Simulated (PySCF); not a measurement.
**Hf(OH)₂: relaxation and vibrations of the singlet**

Where does singlet Hf(OH)₂ go from a PBE0 minimum start, is the end point a minimum, and what are its modes, charges and moments?

Computed with PySCF 2.14.0. Level: PBE0, basis Hf def2-TZVP with ECP60, O def2-TZVP, H def2-TZVP, scalar-relativistic core potentials, no spin–orbit coupling, density fitting.

## (1) The starting structure

5 atoms, charge 0, spin multiplicity 1.

Bond lengths: Hf1–O2 1.902 Å, Hf1–O3 1.902 Å, O2–H4 0.953 Å, O3–H5 0.953 Å. Angles: O2–Hf1–O3 140.4°, Hf1–O2–H4 155.9°, Hf1–O3–H5 155.9°.

Coordinates in bohr (charge 0 multiplicity 1):
```
Hf   -0.2054    0.0000    0.0000
O     1.0129   -3.3815    0.0000
O     1.0129    3.3815    0.0000
H     2.2630   -4.6783    0.0000
H     2.2630    4.6783    0.0000
```

## (2) First SCF at the start

The steps below are one call of a driver around PySCF. For each, scf.py gives the equivalent set-up of the SCF; relaxations use the driver's own optimiser. After this first run the driver tries any further starts and a stability analysis.

Contents of scf.py:

```python
from pyscf import gto, scf, dft
mol = gto.M(atom='''
Hf    -0.108700     0.000000    -0.000000
O      0.535980    -1.789390    -0.000000
O      0.535980     1.789390     0.000000
H      1.197510    -2.475630     0.000000
H      1.197510     2.475630    -0.000000''',
    basis={'Hf': 'def2-TZVP', 'O': 'def2-TZVP', 'H': 'def2-TZVP'},
    ecp={'Hf': 'def2-TZVP'},
    charge=0, spin=0)
mf = dft.RKS(mol, xc='PBE0')
mf.grids.atom_grid = (50, 194)
aux = {'Hf': 'def2-universal-JKFIT', 'O': 'def2-universal-JKFIT', 'H': 'def2-universal-JKFIT'}
mf = mf.density_fit(auxbasis=aux)
mf.conv_tol = 1e-08
mf.diis_space = 10
mf.max_cycle = 60
mf.init_guess = 'minao'
mf.verbose = 4
mf.kernel()
```

Command:

```
OMP_NUM_THREADS=4 python axn.py task.json out
```

Standard output:

```text
init E= -181.019571071503
  HOMO = -0.33403342934027  LUMO = -0.27527327313218  gap/eV = 1.59895
cycle= 1 E= -199.371880278004  delta_E= -18.4  |g|= 1.16  |ddm|= 6.72
  HOMO = -0.124671233411195  LUMO = -0.00782116550638908  gap/eV = 3.17965
cycle= 2 E= -198.819554799575  delta_E= 0.552  |g|= 2.04  |ddm|= 2.07
  HOMO = -0.148680633584021  LUMO = -0.0201908575662257  gap/eV = 3.49638
cycle= 3 E= -199.602780205759  delta_E= -0.783  |g|= 0.277  |ddm|=  1.1
  HOMO = -0.186467033414523  LUMO = -0.0720600606344507  gap/eV = 3.11317
cycle= 4 E= -199.621946040175  delta_E= -0.0192  |g|= 0.058  |ddm|= 0.465
  HOMO = -0.17836173175656  LUMO = -0.059633134295378  gap/eV = 3.23077
cycle= 5 E= -199.622896571557  delta_E= -0.000951  |g|= 0.00773  |ddm|= 0.118
  HOMO = -0.178449278106388  LUMO = -0.05991684035541  gap/eV = 3.22543
cycle= 6 E= -199.622909437001  delta_E= -1.29e-05  |g|= 0.00246  |ddm|= 0.0103
  HOMO = -0.178571387234193  LUMO = -0.0600619736039654  gap/eV = 3.22481
cycle= 7 E= -199.62291087882  delta_E= -1.44e-06  |g|= 0.000463  |ddm|= 0.00388
  HOMO = -0.178534656367987  LUMO = -0.0600070869857587  gap/eV = 3.22530
cycle= 8 E= -199.622910931024  delta_E= -5.22e-08  |g|= 8.71e-05  |ddm|= 0.000953
  HOMO = -0.178537376904693  LUMO = -0.0600140675042671  gap/eV = 3.22518
cycle= 9 E= -199.622910933671  delta_E= -2.65e-09  |g|= 7.8e-06  |ddm|= 0.00026
  HOMO = -0.178535765974289  LUMO = -0.06001217588099  gap/eV = 3.22519
Extra cycle  E= -199.622910933715  delta_E= -4.39e-11  |g|= 5.02e-06  |ddm|= 3.28e-05
converged SCF energy = -199.622910933715
```

This step, with its further starts and checks, ran for 3.1 s (4 threads of Arm Neoverse V2, shared host).

No lower closed-shell solution turned up in the test of internal stability.

## (3) Relaxation: PBE0 minimum start, singlet

The program finds C2v symmetry in the start, which this walk keeps. Threshold on the gradient: 0.0003 Eh/bohr, with a further test on the energy change.

Edit scf.py of step 2 so:

```diff
@@ -3,5 +3,5 @@
-Hf    -0.108700     0.000000    -0.000000
-O      0.535980    -1.789390    -0.000000
-O      0.535980     1.789390     0.000000
-H      1.197510    -2.475630     0.000000
-H      1.197510     2.475630    -0.000000''',
+Hf    -0.108698     0.000000     0.000000
+O      0.535982    -1.789390     0.000000
+O      0.535982     1.789390     0.000000
+H      1.197512    -2.475630     0.000000
+H      1.197512     2.475630     0.000000''',
@@ -18 +17,0 @@
-mf.init_guess = 'minao'
```

The optimiser's trace:

| step | energy (Eh) | change (kJ/mol) | largest symmetric gradient (Eh/bohr) |
| --- | --- | --- | --- |
| 0 | -199.622911 | 0.00 | 0.00005 |

The walk took 1.2 s.

After 0 steps and 0.0 kJ/mol it ends at C2v: Hf–O 1.902 Å (×2), O–H 0.953 Å (×2); H–O–Hf 155.9° (×2), O–Hf–O 140.4°.

## (4) Vibrations and properties at this point

On the finer grid the gradient is checked again; gradients at displacements of ±0.02 bohr then give force constants and infrared intensities.

Edit scf.py of step 3 so:

```diff
@@ -3,5 +3,5 @@
-Hf    -0.108698     0.000000     0.000000
-O      0.535982    -1.789390     0.000000
-O      0.535982     1.789390     0.000000
-H      1.197512    -2.475630     0.000000
-H      1.197512     2.475630     0.000000''',
+Hf    -0.104113     0.000000     0.000000
+O      0.534451    -1.791952     0.000000
+O      0.534451     1.791952     0.000000
+H      1.196751    -2.477464     0.000000
+H      1.196751     2.477464     0.000000''',
@@ -12 +12 @@
-mf.grids.atom_grid = (50, 194)
+mf.grids.atom_grid = (75, 302)
@@ -15 +15 @@
-mf.conv_tol = 1e-08
+mf.conv_tol = 1e-10
```

This SCF starts from the last density.

SCF at the final geometry:

```text
init E= -199.622913482712
  HOMO = -0.178738866885819  LUMO = -0.0602040738530561  gap/eV = 3.22550
cycle= 1 E= -199.622913482712  delta_E= 2.27e-13  |g|= 1.26e-06  |ddm|= 2.28e-06
  HOMO = -0.178738959195901  LUMO = -0.0602042133218413  gap/eV = 3.22549
Extra cycle  E= -199.622913482711  delta_E= 1.02e-12  |g|= 1.96e-06  |ddm|= 2.24e-06
converged SCF energy = -199.622913482711
```

The whole step took 33 s.

Geometry: C2v; Hf–O 1.902 Å (×2), O–H 0.953 Å (×2); H–O–Hf 155.6° (×2), O–Hf–O 140.8°.

Harmonic modes (main isotopes):

```
symmetry  ω (cm⁻¹)  IR (km/mol)  μ (u)
      a1        83          4.4   4.93
      b1       374          164   1.26
      a1       396         47.9   1.21
      a2       417          0.0   1.12
      b2       431          184   1.17
      b2       686          124   7.55
      a1       722         13.6   7.91
      b2      3998          301   1.07
      a1      4000          170   1.07
```

No imaginary mode, so this is a minimum.

Constants and moments:

```yaml
Dipole_moment: 2.14 D
Highest_occupied_level: -4.86 eV
Lowest_empty_level: -1.64 eV
Rotational_constants: 1.207, 0.1465, 0.1306 cm⁻¹
Zero-point_energy: 66.4 kJ/mol
Principal_polarisabilities: 68.5, 81.5, 83.9 bohr³
Atomisation_energy_without_zero-point_energy: 1946 kJ/mol
Principal_traceless_quadrupole_moments_about_the_centre_of_mass: -6.73, 1.59, 5.14 D Å
Entropy_at_298.15_K_and_1_bar: 303.8 J/(mol K)
Heat_capacity_Cp_at_298.15_K: 72.8 J/(mol K)
Enthalpy_at_298.15_K_above_0_K: 15.72 kJ/mol
Rotational_symmetry_number: 2
```

Populations by atom (charges in e):

```csv
atom,Mulliken,Löwdin,polar tensor,Mayer order to Hf1
Hf1,0.64,0.30,0.70,–
"O2,3",-0.65,-0.30,-0.69,1.13
"H4,5",0.33,0.15,0.34,0.03
```

Outer orbital energies (eV). occupied: -26.82, -15.03, -13.34, -10.17, -10.09, -9.65, -9.55, -4.86; empty: -1.64, -1.64, 0.30, 0.36.

Mulliken populations on Hf1 (outside its core potential): s 3.58, p 6.23, d 1.45, f 0.11.

## (5) A spin-polarised start

A stability analysis found the closed shell of the lowest minimum unstable towards spin polarisation, so the unrestricted solution is followed.

The program finds C2v symmetry in the start, which may break. Threshold on the gradient: 0.0003 Eh/bohr, with a further test on the energy change.

Edit scf.py of step 4 so:

```diff
@@ -3,5 +3,5 @@
-Hf    -0.104113     0.000000     0.000000
-O      0.534451    -1.791952     0.000000
-O      0.534451     1.791952     0.000000
-H      1.196751    -2.477464     0.000000
-H      1.196751     2.477464     0.000000''',
+Hf    -0.107733     0.000000     0.000000
+O      0.530831    -1.791952     0.000000
+O      0.530831     1.791952     0.000000
+H      1.193131    -2.477464     0.000000
+H      1.193131     2.477464     0.000000''',
@@ -11,2 +11,2 @@
-mf = dft.RKS(mol, xc='PBE0')
-mf.grids.atom_grid = (75, 302)
+mf = dft.UKS(mol, xc='PBE0')
+mf.grids.atom_grid = (50, 194)
@@ -15 +15 @@
-mf.conv_tol = 1e-10
+mf.conv_tol = 1e-08
```

Steps of the walk:

| step | energy (Eh) | change (kJ/mol) | largest gradient (Eh/bohr) |
| --- | --- | --- | --- |
| 0 | -199.623810 | 0.00 | 0.00279 |
| 1 | -199.623840 | -0.08 | 0.00042 |
| 2 | -199.623844 | -0.09 | 0.00037 |
| 3 | -199.623846 | -0.09 | 0.00059 |
| 4 | -199.623850 | -0.10 | 0.00095 |
| 5 | -199.623856 | -0.12 | 0.00071 |
| 6 | -199.623861 | -0.13 | 0.00019 |
| 7 | -199.623862 | -0.14 | 0.00011 |

The walk took 18 s.

It settles in C2v symmetry, 0.1 kJ/mol below the start, after 7 steps: Hf–O 1.909 Å (×2), O–H 0.953 Å (×2); H–O–Hf 156.7° (×2), O–Hf–O 142.9°.

## (6) Vibrations and properties at this point

The same treatment as at the point before.

Edit scf.py of step 5 so:

```diff
@@ -3,5 +3,5 @@
-Hf    -0.107733     0.000000     0.000000
-O      0.530831    -1.791952     0.000000
-O      0.530831     1.791952     0.000000
-H      1.193131    -2.477464     0.000000
-H      1.193131     2.477464     0.000000''',
+Hf    -0.084320    -0.000000     0.000018
+O      0.505577    -1.816001    -0.000105
+O      0.505577     1.816001    -0.000105
+H      1.129888    -2.535954    -0.000236
+H      1.129888     2.535954    -0.000236''',
@@ -12 +12 @@
-mf.grids.atom_grid = (50, 194)
+mf.grids.atom_grid = (75, 302)
@@ -15 +15 @@
-mf.conv_tol = 1e-08
+mf.conv_tol = 1e-10
```

Log of the central SCF (cycles and frontier levels):

```text
init E= -199.623897183031
[... the frontier-level lines of each cycle are left out ...]
cycle= 1 E= -199.62389718307  delta_E= -3.91e-11  |g|= 1.78e-06  |ddm|= 1.28e-05
Extra cycle  E= -199.623897183109  delta_E= -3.87e-11  |g|= 1.79e-06  |ddm|= 1.28e-05
converged SCF energy = -199.623897183109  <S^2> = 0.31099319  2S+1 = 1.4979896
```

The whole step ran for 92 s (4 threads of Arm Neoverse V2, shared host).

Geometry: C2v; Hf–O 1.909 Å (×2), O–H 0.953 Å (×2); H–O–Hf 157.1° (×2), O–Hf–O 144.0°.

Harmonic modes (main isotopes):

```tsv
symmetry	ω (cm⁻¹)	IR (km/mol)	μ (u)
a1	83	6.6	4.67
b1	381	167	1.27
a1	391	54.5	1.22
a2	425	0.0	1.12
b2	431	169	1.17
b2	677	137	7.63
a1	704	12.8	7.98
b2	4001	303	1.07
a1	4002	143	1.07
```

Every mode is real; the point is a minimum.

Constants and moments:

| Property | Result |
| --- | --- |
| Dipole moment | 2.04 D |
| Highest occupied level | -4.87 eV |
| Lowest empty level | -1.52 eV |
| Rotational constants | 1.407, 0.1423, 0.1292 cm⁻¹ |
| Zero-point energy | 66.4 kJ/mol |
| Principal polarisabilities | 66.6, 78.4, 78.9 bohr³ |
| Atomisation energy without zero-point energy | 1948 kJ/mol |
| Principal traceless quadrupole moments about the centre of mass | -5.83, 0.57, 5.26 D Å |
| Entropy at 298.15 K and 1 bar | 303.3 J/(mol K) |
| Heat capacity Cp at 298.15 K | 72.9 J/(mol K) |
| Enthalpy at 298.15 K above 0 K | 15.73 kJ/mol |
| Rotational symmetry number | 2 |
| Spin squared ⟨S²⟩ | 0.311 |

Charges (e) and bond orders:

```
atom  Mulliken  Löwdin  polar tensor  spin (Mulliken)  Mayer order to Hf1
 Hf1      0.67    0.32          0.72            -0.01                   –
O2,3     -0.66   -0.31         -0.69             0.01                1.11
H4,5      0.33    0.15          0.33             0.00                0.03
```

Mulliken populations on Hf1 (outside its core potential): s 3.45, p 6.24, d 1.54, f 0.11.

## (7) All stationary points

| spin | group | bonds | imaginary modes (cm⁻¹) | ΔE (kJ/mol) | with zero-point energy |
| --- | --- | --- | --- | --- | --- |
| broken-symmetry (Ms = 0) | C2v | Hf–O 1.909 Å (×2), O–H 0.953 Å (×2) | none | 0.0 | 0.0 |
| singlet | C2v | Hf–O 1.902 Å (×2), O–H 0.953 Å (×2) | none | 2.6 | 2.7 |

## (8) Summary of results

| quantity | value |
| --- | --- |
| minimum | broken-symmetry (Ms = 0), C2v |
| geometry | Hf–O 1.909 Å (×2), O–H 0.953 Å (×2); H–O–Hf 157.1° (×2), O–Hf–O 144.0° |
| wavenumbers (cm⁻¹) | 83 (a1), 381 (b1), 391 (a1), 425 (a2), 431 (b2), 677 (b2), 704 (a1), 4001 (b2), 4002 (a1) |
| dipole moment | 2.04 D |
| highest occupied, lowest empty level (either spin) | -4.87, -1.52 eV |
| polar-tensor charge of Hf1 | +0.72 e |
| zero-point energy | 66.4 kJ/mol |
| entropy at 298.15 K | 303.3 J/(mol K) |
| atomisation energy (no zero-point energy) | 1948 kJ/mol |
| ⟨S²⟩ | 0.311 |

The molecule stays C2v, as typed, and the end point is a minimum. The determinant is spin-contaminated (⟨S²⟩ = 0.31 against 0.00), so it is no pure spin state. In the infrared the band at 4001 cm⁻¹ (b2) leads. Other starts or spin states, not run here, may lie lower. The determinant is spin-contaminated (⟨S²⟩ = 0.31, pure value 0.00). With an element this heavy the missing spin–orbit coupling can shift these numbers.

The search up to here took 2.5 min.
